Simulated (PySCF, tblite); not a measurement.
# C₆H₄O₂: Lewis adducts

Wanted: Lewis adducts for C₆H₄O₂ (`O=C1C=CC=CC1=O`).

Programs: tblite 0.8.0 and PySCF 2.14.0, with routines of our own; each step states its level. All values are computed. Atoms count from 0.

## Step 1: The starting structure

12 atoms, charge 0, multiplicity 1; geometry from: start built from the parent or by distance geometry.

## Step 2: Relaxing the molecule with GFN2-xTB

What the job is given:

```
{"job": {"kind": "relax", "xc": "GFN2-xTB", "basis": "xTB"}, "charge": 0, "multiplicity": 1}
O      1.564800     2.060200     0.555000
C      0.793500     1.088400     0.269700
C     -0.626600     1.254100     0.339000
C     -1.394200     0.217700     0.028300
C     -0.810000    -1.091200    -0.283500
C      0.487200    -1.307300    -0.356900
C      1.412400    -0.198000    -0.060100
O      2.667000    -0.295500    -0.066100
H     -1.034800     2.215900     0.590700
H     -2.497100     0.274400     0.069800
H     -1.458400    -1.940800    -0.532000
H      0.898600    -2.279200    -0.605900
```

Run with:

```sh
> OMP_NUM_THREADS=1 python redox_run.py task.json out
```

One launch serves the whole session: the jobs run in the order shown.

What it wrote:

```text
step      E/eV     max force
  0    -623.67044    4.943
  1    -623.80362    4.706
  2    -623.99272    1.042
  3    -624.00856    0.374
  4    -624.02145    0.432
  5    -624.03129    0.371
  6    -624.03828    0.221
  7    -624.04134    0.188
  8    -624.04345    0.131
  9    -624.04427    0.068
 10    -624.04450    0.045
 11    -624.04462    0.038
 12    -624.04472    0.026
 13    -624.04479    0.020
 14    -624.04483    0.016
 15    -624.04486    0.014
 16    -624.04487    0.008
```

Relaxation path:

| step | energy from step 0 (eV) | largest force (eV/Å) |
| --- | --- | --- |
| 0 | 0.0000 | 4.9426 |
| 1 | -0.1332 | 4.7055 |
| 2 | -0.3223 | 1.0420 |
| 3 | -0.3381 | 0.3739 |
| 4 | -0.3510 | 0.4321 |
| 5 | -0.3609 | 0.3707 |
| 6 | -0.3678 | 0.2211 |
| 7 | -0.3709 | 0.1877 |
| 8 | -0.3730 | 0.1307 |
| 9 | -0.3738 | 0.0680 |
| 10 | -0.3741 | 0.0447 |
| 11 | -0.3742 | 0.0378 |
| 12 | -0.3743 | 0.0258 |
| 13 | -0.3744 | 0.0199 |
| 14 | -0.3744 | 0.0158 |
| 15 | -0.3744 | 0.0142 |
| 16 | -0.3744 | 0.0081 |

Distances of close pairs at the start and the end, largest changes first:

| bond | before (Å) | after (Å) | change (Å) |
| --- | --- | --- | --- |
| C1–C6 | 1.465 | 1.543 | +0.077 |
| O0–C1 | 1.273 | 1.210 | -0.063 |
| C6–O7 | 1.258 | 1.210 | -0.048 |
| C1–C2 | 1.431 | 1.465 | +0.034 |
| C3–C4 | 1.467 | 1.441 | -0.026 |
| C4–C5 | 1.317 | 1.342 | +0.025 |
| C3–H9 | 1.105 | 1.081 | -0.024 |
| C4–H10 | 1.097 | 1.081 | -0.016 |

The next job starts from the end point, and lists it.

## Step 3: Harmonic vibrations with GFN2-xTB

What the job is given:

```
{"job": {"kind": "ir", "xc": "GFN2-xTB", "basis": "xTB"}, "charge": 0, "multiplicity": 1}
O      1.551898     2.097875     0.557005
C      0.834008     1.156541     0.305285
C     -0.628650     1.238801     0.325193
C     -1.399730     0.177978     0.038971
C     -0.830840    -1.101565    -0.302181
C      0.496873    -1.293634    -0.349026
C      1.442937    -0.213704    -0.057120
O      2.643771    -0.361266    -0.089346
H     -1.048068     2.200589     0.582609
H     -2.477376     0.259599     0.059510
H     -1.512100    -1.911899    -0.520598
H      0.929676    -2.250685    -0.602355
```

What it wrote:

```text
mode    cm-1     km/mol
  1      44.4      0.00
  2     188.5      6.76
  3     322.1      4.98
  4     379.0      0.00
  5     423.0      0.30
  6     424.6      3.77
  7     537.5      0.01
  8     558.8     22.11
  9     681.0     64.07
 10     709.3      1.10
 11     747.0      0.00
 12     837.3      0.00
 13     883.5      0.02
 14     928.1      0.01
 15     936.4      0.03
 16    1008.4      1.33
 17    1082.4      7.86
 18    1142.3     25.96
 19    1170.0      0.01
 20    1228.7     42.32
 21    1306.9      0.80
 22    1367.2     14.85
 23    1576.5     42.98
 24    1646.1     14.04
 25    1696.4     99.27
 26    1710.7    298.24
 27    3071.8      3.28
 28    3076.8     12.08
 29    3087.9     20.40
 30    3091.8      9.85
ZPE 214.516  H(298)-E 234.404  G(298)-E 135.463 kJ/mol  S 331.85 J/(mol K)
```

The strongest bands and the atoms that carry them (share of the mass-weighted mode):

| cm⁻¹ | km/mol | atoms |
| --- | --- | --- |
| 559 | 22.1 | C2 17 %, C5 17 %, O0 16 %, O7 16 % |
| 681 | 64.1 | H8 21 %, H11 21 %, H9 17 %, H10 17 % |
| 1142 | 26.0 | H9 30 %, H10 30 %, C6 12 %, C1 12 % |
| 1229 | 42.3 | C6 22 %, C1 22 %, H11 20 %, H8 20 % |
| 1576 | 43.0 | C4 25 %, C3 25 %, C5 23 %, C2 23 % |
| 1696 | 99.3 | C1 30 %, C6 29 %, O0 19 %, O7 19 % |
| 1711 | 298.2 | C6 29 %, C1 29 %, O7 20 %, O0 19 % |
| 3088 | 20.4 | H11 46 %, H8 33 % |

## Step 4: Geometry optimisation at PBE0-D3(BJ)/ma-def2-SVP

Settings changed since step 3:

```diff
@@ -1,2 +1,2 @@
-{"job": {"kind": "ir", "xc": "GFN2-xTB", "basis": "xTB"}, "charge": 0, "multiplicity": 1}
+{"job": {"xc": "PBE0", "basis": "ma-def2-SVP", "d3": "d3bj", "grid": 1, "kind": "geom"}, "charge": 0, "multiplicity": 1}
 O      1.551898     2.097875     0.557005
```

What it wrote:

```text
step   0  E = -380.75292225  max force = 0.008721
step   1  E = -380.75406361  max force = 0.001966
step   2  E = -380.75406590  max force = 0.000318
optimisation converged
```

Run time: 23 s. Hardware: 1 thread of Arm Neoverse V2, shared host; peak memory 0.63 GiB.

Along the way:

| step | energy from step 0 (eV) | largest force component (eV/Å) |
| --- | --- | --- |
| 0 | 0.0000 | 0.4485 |
| 1 | -0.0311 | 0.1011 |
| 2 | -0.0311 | 0.0164 |

Close pairs (by a distance rule), those that changed most:

| bond | before (Å) | after (Å) | change (Å) |
| --- | --- | --- | --- |
| C3–C4 | 1.441 | 1.460 | +0.019 |
| C1–C6 | 1.543 | 1.558 | +0.015 |
| C4–H10 | 1.081 | 1.094 | +0.013 |
| C3–H9 | 1.081 | 1.094 | +0.013 |
| C2–H8 | 1.080 | 1.093 | +0.012 |
| C5–H11 | 1.080 | 1.093 | +0.012 |
| C4–C5 | 1.342 | 1.349 | +0.007 |
| C2–C3 | 1.342 | 1.349 | +0.007 |

The next job starts from the end point, and lists it.

| at the end point | value |
| --- | --- |
| point group (found at 0.08 Å tolerance) | C2 |
| rotational constants (GHz, main isotopes) | 3.262, 2.446, 1.398 |
| dipole moment (D) | 5.74 |

## Step 5: Single point (C6H4O2): wB97X-D3(BJ)/ma-def2-SVP

Geometry: PBE0-D3(BJ)/ma-def2-SVP.

What the job is given:

```
{"job": {"kind": "sp", "xc": "wB97X", "basis": "ma-def2-SVP", "d3": "d3bj", "grid": 2}, "charge": 0, "multiplicity": 1}
O      1.535402     2.107990     0.569525
C      0.819179     1.172144     0.303884
C     -0.649605     1.255603     0.328427
C     -1.401738     0.170202     0.052216
C     -0.812555    -1.121890    -0.287129
C      0.521769    -1.311992    -0.349598
C      1.447839    -0.200426    -0.079537
O      2.648733    -0.312189    -0.147980
H     -1.087401     2.222978     0.585735
H     -2.492586     0.241998     0.078546
H     -1.492457    -1.952380    -0.496631
H      0.964754    -2.276923    -0.607289
```

What it wrote:

```text
coarse grid: 11168 points
cycle   1  E = -380.9557434950  dE =  1.838e+00  |g| = 1.107e+00  |ddm| = 9.500e+00
cycle   2  E = -380.6007673826  dE =  3.550e-01  |g| = 1.849e+00  |ddm| = 1.203e+01
cycle   3  E = -381.2345587132  dE = -6.338e-01  |g| = 6.736e-02  |ddm| = 8.517e+00
cycle   4  E = -381.2360596430  dE = -1.501e-03  |g| = 3.431e-02  |ddm| = 7.645e-01
cycle   5  E = -381.2363849837  dE = -3.253e-04  |g| = 1.592e-02  |ddm| = 1.614e-01
cycle   6  E = -381.2364652529  dE = -8.027e-05  |g| = 4.052e-03  |ddm| = 8.830e-02
cycle   7  E = -381.2364737814  dE = -8.528e-06  |g| = 1.736e-03  |ddm| = 5.342e-02
final grid: 111152 points
cycle   8  E = -381.3027193997  dE = -1.371e-05  |g| = 8.589e-03  |ddm| = 2.114e-01
cycle   9  E = -381.3027053831  dE =  1.402e-05  |g| = 1.245e-02  |ddm| = 5.887e-02
cycle  10  E = -381.3027338216  dE = -2.844e-05  |g| = 4.900e-04  |ddm| = 4.497e-02
cycle  11  E = -381.3027338779  dE = -5.631e-08  |g| = 1.801e-04  |ddm| = 1.552e-03
cycle  12  E = -381.3027338875  dE = -9.626e-09  |g| = 7.612e-05  |ddm| = 1.730e-03
converged SCF energy = -381.3027338875
```

It took 5.8 s on 1 thread of Arm Neoverse V2, shared host; peak memory 0.85 GiB.

## Step 6: Geometry optimisation with GFN2-xTB

This step treats C6H5O2−, `O=C1C=CCC=C1[O-]`.

What the job is given:

```
{"job": {"kind": "relax", "xc": "GFN2-xTB", "basis": "xTB"}, "charge": -1, "multiplicity": 1}
O      1.551600     2.101900     0.564200
C      0.808400     1.180800     0.280900
C     -0.632200     1.248000     0.331600
C     -1.404200     0.184800     0.031600
C     -0.815800    -1.125700    -0.275800
C      0.510800    -1.313700    -0.358400
C      1.448300    -0.194600    -0.090500
O      2.660200    -0.303200    -0.143000
H     -1.078400     2.216100     0.584500
H     -2.501900     0.239300     0.083800
H     -1.499400    -1.956300    -0.503500
H      0.956300    -2.283600    -0.607400
H     -0.767900    -0.801900    -1.324800
```

What it wrote:

```text
step      E/eV     max force
  0    -642.54955    8.581
  1    -643.18217    3.533
  2    -643.54767    2.120
  3    -643.84958    1.867
  4    -644.02262    1.176
  5    -644.11605    0.900
  6    -644.16695    0.679
  7    -644.20063    0.595
  8    -644.23546    0.587
  9    -644.26354    0.395
 10    -644.27991    0.366
 11    -644.29988    0.443
 12    -644.32360    0.466
 13    -644.34288    0.444
 14    -644.35497    0.266
 15    -644.36283    0.212
 16    -644.36990    0.212
 17    -644.37585    0.197
 18    -644.37993    0.193
 19    -644.38309    0.158
 20    -644.38644    0.145
 21    -644.39007    0.175
 22    -644.39372    0.202
 23    -644.39722    0.192
 24    -644.40039    0.151
 25    -644.40326    0.145
 26    -644.40585    0.108
 27    -644.40797    0.126
 28    -644.40953    0.098
 29    -644.41057    0.098
 30    -644.41121    0.064
 31    -644.41169    0.059
 32    -644.41216    0.071
 33    -644.41269    0.060
 34    -644.41314    0.060
 35    -644.41343    0.054
 36    -644.41374    0.059
 37    -644.41411    0.074
 38    -644.41451    0.064
 39    -644.41484    0.050
 40    -644.41512    0.046
 41    -644.41541    0.048
 42    -644.41573    0.058
 43    -644.41600    0.045
 44    -644.41615    0.029
 45    -644.41624    0.028
 46    -644.41633    0.030
 47    -644.41645    0.027
 48    -644.41659    0.031
 49    -644.41676    0.039
 50    -644.41699    0.045
 51    -644.41730    0.049
 52    -644.41769    0.054
 53    -644.41809    0.063
 54    -644.41847    0.066
 55    -644.41883    0.058
 56    -644.41923    0.055
 57    -644.41971    0.061
 58    -644.42028    0.064
 59    -644.42087    0.060
 60    -644.42133    0.044
 61    -644.42158    0.048
 62    -644.42172    0.042
 63    -644.42178    0.082
 64    -644.42193    0.031
 65    -644.42201    0.030
 66    -644.42209    0.019
 67    -644.42212    0.017
 68    -644.42215    0.019
 69    -644.42216    0.018
 70    -644.42217    0.008
```

Along the way: (not every step is listed)

| step | energy from step 0 (eV) | largest force (eV/Å) |
| --- | --- | --- |
| 0 | 0.0000 | 8.5810 |
| 1 | -0.6326 | 3.5333 |
| 2 | -0.9981 | 2.1203 |
| 3 | -1.3000 | 1.8668 |
| 4 | -1.4731 | 1.1758 |
| 5 | -1.5665 | 0.9004 |
| 6 | -1.6174 | 0.6789 |
| 7 | -1.6511 | 0.5952 |
| 8 | -1.6859 | 0.5875 |
| 13 | -1.7933 | 0.4439 |
| 18 | -1.8304 | 0.1927 |
| 23 | -1.8477 | 0.1917 |
| 28 | -1.8600 | 0.0977 |
| 33 | -1.8631 | 0.0598 |
| 38 | -1.8650 | 0.0638 |
| 43 | -1.8665 | 0.0452 |
| 48 | -1.8670 | 0.0311 |
| 53 | -1.8685 | 0.0626 |
| 58 | -1.8707 | 0.0640 |
| 63 | -1.8722 | 0.0817 |
| 65 | -1.8725 | 0.0300 |
| 66 | -1.8725 | 0.0194 |
| 67 | -1.8726 | 0.0165 |
| 68 | -1.8726 | 0.0190 |
| 69 | -1.8726 | 0.0182 |
| 70 | -1.8726 | 0.0081 |

Close pairs (by a distance rule), those that changed most:

| bond | before (Å) | after (Å) | change (Å) |
| --- | --- | --- | --- |
| C4–C5 | 1.342 | 1.487 | +0.144 |
| C5–C6 | 1.484 | 1.386 | -0.098 |
| C1–C6 | 1.562 | 1.502 | -0.059 |
| C6–O7 | 1.218 | 1.259 | +0.041 |
| C1–C2 | 1.443 | 1.469 | +0.026 |
| O0–C1 | 1.217 | 1.235 | +0.018 |
| C2–C3 | 1.348 | 1.334 | -0.014 |
| C3–H9 | 1.100 | 1.088 | -0.013 |

The final coordinates are the input of the step that follows.

## Step 7: Infrared spectrum with GFN2-xTB

What the job is given:

```
{"job": {"kind": "ir", "xc": "GFN2-xTB", "basis": "xTB"}, "charge": -1, "multiplicity": 1}
O      1.511558     2.078529     0.781280
C      0.859965     1.108022     0.383191
C     -0.603798     1.214024     0.328128
C     -1.413487     0.238249    -0.086835
C     -0.879590    -1.067838    -0.536735
C      0.602274    -1.169989    -0.475073
C      1.484066    -0.186872    -0.053360
O      2.734780    -0.326965    -0.021962
H     -1.009078     2.167943     0.655695
H     -2.493000     0.368170    -0.109316
H     -1.344093    -1.861941     0.072312
H      1.020198    -2.117168    -0.798777
H     -1.233979    -1.252294    -1.565230
```

What it wrote:

```text
mode    cm-1     km/mol
  1      52.8      0.14
  2     180.5      0.60
  3     273.7     16.16
  4     317.5      1.28
  5     396.1      4.27
  6     423.0      0.03
  7     522.9      2.08
  8     552.8      9.91
  9     618.0      0.59
 10     676.3     33.67
 11     730.7      2.90
 12     778.8     16.88
 13     819.8     18.10
 14     879.2      0.64
 15     921.7      2.34
 16     956.4      4.57
 17    1063.9     10.22
 18    1114.3      0.11
 19    1116.5     12.51
 20    1190.3     13.08
 21    1266.3     11.94
 22    1309.0     19.32
 23    1353.1      0.25
 24    1384.0     92.84
 25    1445.1      5.45
 26    1561.9    492.61
 27    1651.4    127.78
 28    1664.9    636.70
 29    2786.5     87.19
 30    2837.7    186.78
 31    2964.5    110.32
 32    2996.0    176.05
 33    3015.2     99.64
ZPE 238.182  H(298)-E 258.867  G(298)-E 156.756 kJ/mol  S 342.48 J/(mol K)
```

Which atoms move in the most intense modes:

| cm⁻¹ | km/mol | atoms |
| --- | --- | --- |
| 1384 | 92.8 | C5 36 %, C6 18 %, O7 17 % |
| 1562 | 492.6 | C1 31 %, C6 31 %, O0 16 % |
| 1651 | 127.8 | C3 40 %, C2 33 % |
| 1665 | 636.7 | C6 26 %, C1 23 %, O0 12 %, C2 10 % |
| 2838 | 186.8 | H10 48 %, H12 47 % |
| 2964 | 110.3 | H9 82 %, H8 11 % |
| 2996 | 176.1 | H8 80 %, H9 10 % |
| 3015 | 99.6 | H11 91 % |

## Step 8: Relaxing the molecule at PBE0-D3(BJ)/ma-def2-SVP

This step treats C6H5O2−, `O=C1C=CCC=C1[O-]`.

Settings changed since step 7:

```diff
@@ -1,2 +1,2 @@
-{"job": {"kind": "ir", "xc": "GFN2-xTB", "basis": "xTB"}, "charge": -1, "multiplicity": 1}
+{"job": {"xc": "PBE0", "basis": "ma-def2-SVP", "d3": "d3bj", "grid": 1, "kind": "geom"}, "charge": -1, "multiplicity": 1}
 O      1.511558     2.078529     0.781280
```

What it wrote:

```text
step   0  E = -381.41351849  max force = 0.018127
step   1  E = -381.41474177  max force = 0.005111
step   2  E = -381.41505036  max force = 0.002023
step   3  E = -381.41515632  max force = 0.002953
step   4  E = -381.41528986  max force = 0.001205
step   5  E = -381.41532868  max force = 0.001360
step   6  E = -381.41535127  max force = 0.000948
step   7  E = -381.41536035  max force = 0.000402
optimisation converged
```

Run time: 70 s. Hardware: 1 thread of Arm Neoverse V2, shared host; peak memory 0.66 GiB.

Step by step:

| step | energy from step 0 (eV) | largest force component (eV/Å) |
| --- | --- | --- |
| 0 | 0.0000 | 0.9321 |
| 1 | -0.0333 | 0.2628 |
| 2 | -0.0417 | 0.1040 |
| 3 | -0.0446 | 0.1518 |
| 4 | -0.0482 | 0.0620 |
| 5 | -0.0493 | 0.0699 |
| 6 | -0.0499 | 0.0487 |
| 7 | -0.0501 | 0.0207 |

Distances of close pairs at the start and the end, largest changes first:

| bond | before (Å) | after (Å) | change (Å) |
| --- | --- | --- | --- |
| C1–C6 | 1.502 | 1.527 | +0.025 |
| C5–C6 | 1.386 | 1.400 | +0.014 |
| C5–H11 | 1.085 | 1.097 | +0.012 |
| C1–C2 | 1.469 | 1.480 | +0.012 |
| C4–H10 | 1.103 | 1.115 | +0.011 |
| C2–C3 | 1.334 | 1.345 | +0.011 |
| C4–H12 | 1.103 | 1.114 | +0.011 |
| C3–H9 | 1.088 | 1.098 | +0.010 |

The next job starts from the end point, and lists it.

| at the end point | value |
| --- | --- |
| point group (found at 0.08 Å tolerance) | Cs |
| rotational constants (GHz, main isotopes) | 3.263, 2.270, 1.350 |

## Step 9: Single point (C₆H₅O₂−, O=C1C=CCC=C1[O-]): wB97X-D3(BJ)/ma-def2-SVP

Geometry: PBE0-D3(BJ)/ma-def2-SVP.

What the job is given:

```
{"job": {"kind": "sp", "xc": "wB97X", "basis": "ma-def2-SVP", "d3": "d3bj", "grid": 2}, "charge": -1, "multiplicity": 1}
O      1.482272     2.008124     0.954412
C      0.841952     1.078737     0.476002
C     -0.630062     1.201069     0.376599
C     -1.423344     0.234387    -0.118415
C     -0.855965    -1.044383    -0.606958
C      0.622141    -1.169085    -0.518122
C      1.506597    -0.201839    -0.025386
O      2.755140    -0.294672     0.043237
H     -1.042413     2.148666     0.742494
H     -2.510933     0.374588    -0.165700
H     -1.371014    -1.860177    -0.048988
H      1.068421    -2.101096    -0.885019
H     -1.217843    -1.186519    -1.651001
```

What it wrote:

```text
coarse grid: 11792 points
cycle   1  E = -381.5917825259  dE =  1.685e+00  |g| = 1.148e+00  |ddm| = 1.606e+01
cycle   2  E = -381.1805543885  dE =  4.112e-01  |g| = 1.912e+00  |ddm| = 8.736e+01
cycle   3  E = -381.8958075671  dE = -7.153e-01  |g| = 1.164e-01  |ddm| = 7.725e+01
cycle   4  E = -381.8991761381  dE = -3.369e-03  |g| = 7.417e-02  |ddm| = 2.440e+00
cycle   5  E = -381.9006258567  dE = -1.450e-03  |g| = 1.836e-02  |ddm| = 1.035e+00
cycle   6  E = -381.9007760424  dE = -1.502e-04  |g| = 1.109e-02  |ddm| = 3.657e-01
cycle   7  E = -381.9008340032  dE = -5.796e-05  |g| = 4.374e-03  |ddm| = 2.853e-01
cycle   8  E = -381.9008485782  dE = -1.458e-05  |g| = 1.642e-03  |ddm| = 1.171e-01
cycle   9  E = -381.9008518532  dE = -3.275e-06  |g| = 7.330e-04  |ddm| = 4.738e-02
final grid: 116528 points
cycle  10  E = -381.9666352883  dE = -1.648e-05  |g| = 7.562e-03  |ddm| = 2.386e-01
cycle  11  E = -381.9666240637  dE =  1.122e-05  |g| = 1.101e-02  |ddm| = 1.036e-01
cycle  12  E = -381.9666466000  dE = -2.254e-05  |g| = 3.080e-04  |ddm| = 6.946e-02
cycle  13  E = -381.9666466782  dE = -7.821e-08  |g| = 2.012e-04  |ddm| = 7.023e-03
cycle  14  E = -381.9666467056  dE = -2.743e-08  |g| = 6.086e-05  |ddm| = 2.513e-03
cycle  15  E = -381.9666467143  dE = -8.696e-09  |g| = 4.356e-05  |ddm| = 1.746e-03
converged SCF energy = -381.9666467143
```

Wall time 7.5 s (1 thread of Arm Neoverse V2, shared host); peak memory 0.89 GiB.

## Step 10: Single point (C₆H₅O₂−, O=C1C=CCC=C1[O-]): wB97X-D3(BJ)/ma-def2-SVP in dichloromethane

Geometry: PBE0-D3(BJ)/ma-def2-SVP.

Settings changed since step 9:

```diff
@@ -1,2 +1,2 @@
-{"job": {"kind": "sp", "xc": "wB97X", "basis": "ma-def2-SVP", "d3": "d3bj", "grid": 2}, "charge": -1, "multiplicity": 1}
+{"job": {"kind": "sp", "xc": "wB97X", "basis": "ma-def2-SVP", "d3": "d3bj", "grid": 2, "solvent": "dichloromethane"}, "charge": -1, "multiplicity": 1}
 O      1.482272     2.008124     0.954412
```

What it wrote:

```text
final grid: 116528 points
cycle   1  E = -382.0583135473  dE = -5.208e-03  |g| = 6.046e-02  |ddm| = 5.637e+00
cycle   2  E = -382.0587098178  dE = -3.963e-04  |g| = 6.224e-02  |ddm| = 1.077e+00
cycle   3  E = -382.0595267656  dE = -8.169e-04  |g| = 1.260e-02  |ddm| = 3.186e-01
cycle   4  E = -382.0596127007  dE = -8.594e-05  |g| = 5.705e-03  |ddm| = 1.800e-01
cycle   5  E = -382.0596331999  dE = -2.050e-05  |g| = 1.535e-03  |ddm| = 7.620e-02
cycle   6  E = -382.0596351650  dE = -1.965e-06  |g| = 9.310e-04  |ddm| = 3.195e-02
cycle   7  E = -382.0596357626  dE = -5.977e-07  |g| = 3.508e-04  |ddm| = 2.393e-02
cycle   8  E = -382.0596358670  dE = -1.044e-07  |g| = 1.744e-04  |ddm| = 6.656e-03
cycle   9  E = -382.0596358884  dE = -2.142e-08  |g| = 5.513e-05  |ddm| = 1.103e-03
cycle  10  E = -382.0596358932  dE = -4.833e-09  |g| = 2.483e-05  |ddm| = 8.632e-04
converged SCF energy = -382.0596358932
```

Wall time 8 s (1 thread of Arm Neoverse V2, shared host); peak memory 0.98 GiB.

## Step 11: Single point (C6H4O2): wB97X-D3(BJ)/ma-def2-SVP in dichloromethane

Geometry: PBE0-D3(BJ)/ma-def2-SVP.

What the job is given:

```
{"job": {"kind": "sp", "xc": "wB97X", "basis": "ma-def2-SVP", "d3": "d3bj", "grid": 2, "solvent": "dichloromethane"}, "charge": 0, "multiplicity": 1}
O      1.535402     2.107990     0.569525
C      0.819179     1.172144     0.303884
C     -0.649605     1.255603     0.328427
C     -1.401738     0.170202     0.052216
C     -0.812555    -1.121890    -0.287129
C      0.521769    -1.311992    -0.349598
C      1.447839    -0.200426    -0.079537
O      2.648733    -0.312189    -0.147980
H     -1.087401     2.222978     0.585735
H     -2.492586     0.241998     0.078546
H     -1.492457    -1.952380    -0.496631
H      0.964754    -2.276923    -0.607289
```

What it wrote:

```text
final grid: 111152 points
cycle   1  E = -381.3155477009  dE = -1.798e-03  |g| = 5.120e-02  |ddm| = 1.531e+00
cycle   2  E = -381.3154379486  dE =  1.098e-04  |g| = 6.143e-02  |ddm| = 2.817e-01
cycle   3  E = -381.3161532038  dE = -7.153e-04  |g| = 6.634e-03  |ddm| = 2.114e-01
cycle   4  E = -381.3161743681  dE = -2.116e-05  |g| = 3.434e-03  |ddm| = 6.759e-02
cycle   5  E = -381.3161783597  dE = -3.992e-06  |g| = 4.887e-04  |ddm| = 1.679e-02
cycle   6  E = -381.3161785751  dE = -2.155e-07  |g| = 2.199e-04  |ddm| = 1.055e-02
cycle   7  E = -381.3161786005  dE = -2.536e-08  |g| = 7.158e-05  |ddm| = 4.629e-03
cycle   8  E = -381.3161786026  dE = -2.143e-09  |g| = 1.587e-05  |ddm| = 6.871e-04
converged SCF energy = -381.3161786026
```

Wall time 6.1 s (1 thread of Arm Neoverse V2, shared host); peak memory 0.96 GiB.

[end of part 1 of 3]
